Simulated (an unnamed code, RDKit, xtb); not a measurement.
**Which structure has the formula C2H11BN2?**

Given the formula C2H11BN2 and nothing else, which arrangement of the atoms is the most stable in the gas at 298.15 K, and what are its properties?

The funnel: GFN2-xTB relaxations, single points with a density functional, relaxations at PBE0-D3(BJ)/def2-SVP, harmonic vibrations (at GFN2-xTB), and a last energy at a higher level. All values are calculated.

**1. Drawing up candidates**

Isomers were drawn by moving bonds and hydrogen atoms under normal valences; this is a sample, not all of them. O–O, O–halogen and N–halogen bonds and N–N–N chains are not drawn. That gives 7 candidates.

| label | SMILES | spin |
| --- | --- | --- |
| c130 | CC[B@H-](N)[NH3+] | singlet |
| c243 | CNC[BH2-][NH3+] | singlet |
| c373 | C[NH+](C)[BH2-]N | singlet |
| c494 | CN(C)[BH2-][NH3+] | singlet |
| c676 | C[NH2+][B@H-](C)N | singlet |
| c881 | [BH3-][NH2+]CCN | singlet |
| c970 | CCN[BH2-][NH3+] | singlet |

Candidates are built by distance geometry, with a force field where one applies, in up to four conformers (letters a to d).

Q: Predict the outcome of the search (final energies at CCSD(T)/def2-SVP + MP2/def2-TZVPP - MP2/def2-SVP).

| quantity | value |
| --- | --- |
| lowest structure found | CC[B@H-](N)[NH3+], singlet |
| next finalist | C[NH2+][B@H-](C)N, singlet, 3.0 kcal/mol higher in G |
| share at equilibrium | 99.3 % |

The lowest structure found is `CC[B@H-](N)[NH3+]`. The margin of 3.0 kcal/mol over the next finalist is beyond the usual error of the last level; it says nothing of structures that weren't ranked. r2SCAN-D4/def2-SVP, PBE0-D3(BJ)/def2-SVP, HF and MP2 already put its bonding pattern lowest among the structures in one piece; GFN2-xTB favours the singlet C[NH+](C)[BH2-]N; HF/STO-3G favours the singlet C[NH2+][B@H-](C)N. 6 minima inside the window were never screened. Lowest found is not proven lowest: the search is finite, and each structure counts with one conformer.

One program was a development build of the unnamed code.
